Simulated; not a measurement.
# CH4Si + H2: a complex and its separated parts

The complex below is one end of an elementary step. How strongly is it bound against its free parts?

Program: an electronic-structure code, Gaussian basis. Level of theory: PBE0-D4/def2-TZVP structures, single points in def2-TZVPP, no counterpoise correction. These are calculated values, not measurements.

Levels: SPW92, PBE-D4, BLYP-D4, r2SCAN-D4, B97M-V, PBE0-D4, B3LYP-D4, r2SCAN0-D4, BHLYP-D4, CAM-B3LYP-D4, wB97X-V, wB97M-V, B2PLYP, PBE-QIDH, RPA on PBE, Hartree-Fock, MP2, CCSD, CCSD(T).

Correlated methods freeze the cores. B3LYP uses VWN-RPA correlation. B2PLYP carries no dispersion term here.

56 further runs of the same task are left out: 56 set aside as unsound or not needed.

**1. The system as given**

The complex: 8 atoms, charge 0, spin multiplicity 1.

Atoms are counted from 1 here; the program's logs count them from 0.

Bond lengths: Si1–C2 1.913 Å, Si1–H5 1.521 Å, C2–H6 1.092 Å, C2–H7 1.097 Å, C2–H8 1.090 Å, H3–H4 0.809 Å. Angles: C2–Si1–H5 99.1°, Si1–C2–H6 111.2°, Si1–C2–H7 104.9°, Si1–C2–H8 117.1°, H6–C2–H7 106.2°, H6–C2–H8 109.4°, H7–C2–H8 107.2°.

As a file:

```
Si   -1.1058   -0.1069    0.3518
C     0.6434    0.6684    0.3401
H    -0.6294   -1.7961    0.0057
H    -0.3803   -1.4863   -0.6990
H    -1.4677    0.0935   -1.1123
H     1.2350    0.3228    1.1909
H     0.4781    1.7417    0.4970
H     1.2267    0.5629   -0.5742
```

Its parts: CH4Si holds atoms 1, 2, 5, 6, 7, 8; H2 holds atoms 3, 4. Each part counts its atoms afresh in its own runs.

**2. Relaxing CH4Si alone**

Contents of relax-a/in.yaml:

```yaml
crystal:
  periodic: [false, false, false]
  atoms:
    - {symbol: Si, position_ang: [-1.105814, -0.106892, 0.351825]}
    - {symbol: C, position_ang: [0.643364, 0.668397, 0.340087]}
    - {symbol: H, position_ang: [-1.467749, 0.093542, -1.112317]}
    - {symbol: H, position_ang: [1.235031, 0.322813, 1.190935]}
    - {symbol: H, position_ang: [0.478088, 1.741692, 0.496985]}
    - {symbol: H, position_ang: [1.226732, 0.562907, -0.574239]}
basis:
  gaussian: {orbitals: def2-TZVP}
hamiltonian: {xc: pbe0, dispersion: d4}
relax: {f_tol: 0.005, max_steps: 200}
```

On the command line:

```sh
$ dft run in.yaml --threads 2 --pin off --events-out ev --progress --plain --max-ram 4352MiB
```

Further steps of the session: Relaxing H2 alone; SPW92/def2-TZVPP; PBE-D4/def2-TZVPP; BLYP-D4/def2-TZVPP; r2SCAN-D4/def2-TZVPP; B97M-V/def2-TZVPP; PBE0-D4/def2-TZVPP; B3LYP-D4/def2-TZVPP; r2SCAN0-D4/def2-TZVPP; BHLYP-D4/def2-TZVPP; CAM-B3LYP-D4/def2-TZVPP; wB97X-V/def2-TZVPP; wB97M-V/def2-TZVPP; B2PLYP/def2-TZVPP; PBE-QIDH/def2-TZVPP; RPA on PBE/def2-TZVPP; CCSD(T)/def2-TZVPP; Vibrations of CH4Si; Vibrations of H2.

What does the calculation give? Wanted: complex less parts, CCSD(T)/def2-TZVPP; with zero-point energy; largest T1 diagnostic.

As calculated:

```
                              quantity      value
complex less parts, CCSD(T)/def2-TZVPP  -0.080 eV
                with zero-point energy  +0.107 eV
                 largest T1 diagnostic      0.012
```

What this shows: At CCSD(T) the complex lies 0.080 eV below its parts. BHLYP-D4 is the best functional here (-0.024 eV from CCSD(T)); SPW92 is the worst (-0.577 eV). B2PLYP is as near within the digits shown. By rung, the mean size of the error is: LDA 0.577, GGA 0.168, meta-GGA 0.170, hybrid 0.132, range-separated hybrid 0.082, double hybrid 0.086 eV. PBE-D4 gives a relative energy 0.269 eV too low, an error of 337 % of the reference. No counterpoise was applied, and triple zeta lacks some correlation, so the CCSD(T) reference has a basis error of its own, and close matches with it are partly luck. The restricted Hartree–Fock reference is unstable towards an unrestricted one at one or more of these structures.

Timing: 122 of the runs behind this (inputs of 2 to 8 atoms) needed 0.1 to 37 s of wall time each (median 1.4 s), on 2 threads of Arm Neoverse V1. Of these: BLYP-D4/def2-TZVPP (5 runs, 2 to 8 atoms), 0.1 to 1.2 s each; PBE0-D4/def2-TZVPP (5 runs, 2 to 8 atoms), 0.1 to 1.5 s each; r2SCAN-D4/def2-TZVPP (5 runs, 2 to 8 atoms), 0.35 to 2.5 s each; wB97X-V/def2-TZVPP (5 runs, 2 to 8 atoms), 0.2 to 4.6 s each; PBE0-D4/def2-TZVP relaxation (2 runs, 2 to 6 atoms), 0.2 to 12 s each; PBE0-D4/def2-TZVP vibrational analysis (5 runs, 2 to 8 atoms), 0.25 to 37 s each. The times give a sense of scale, and aren't a controlled comparison. The hosts were shared, so the times are rough. The program was a development build.
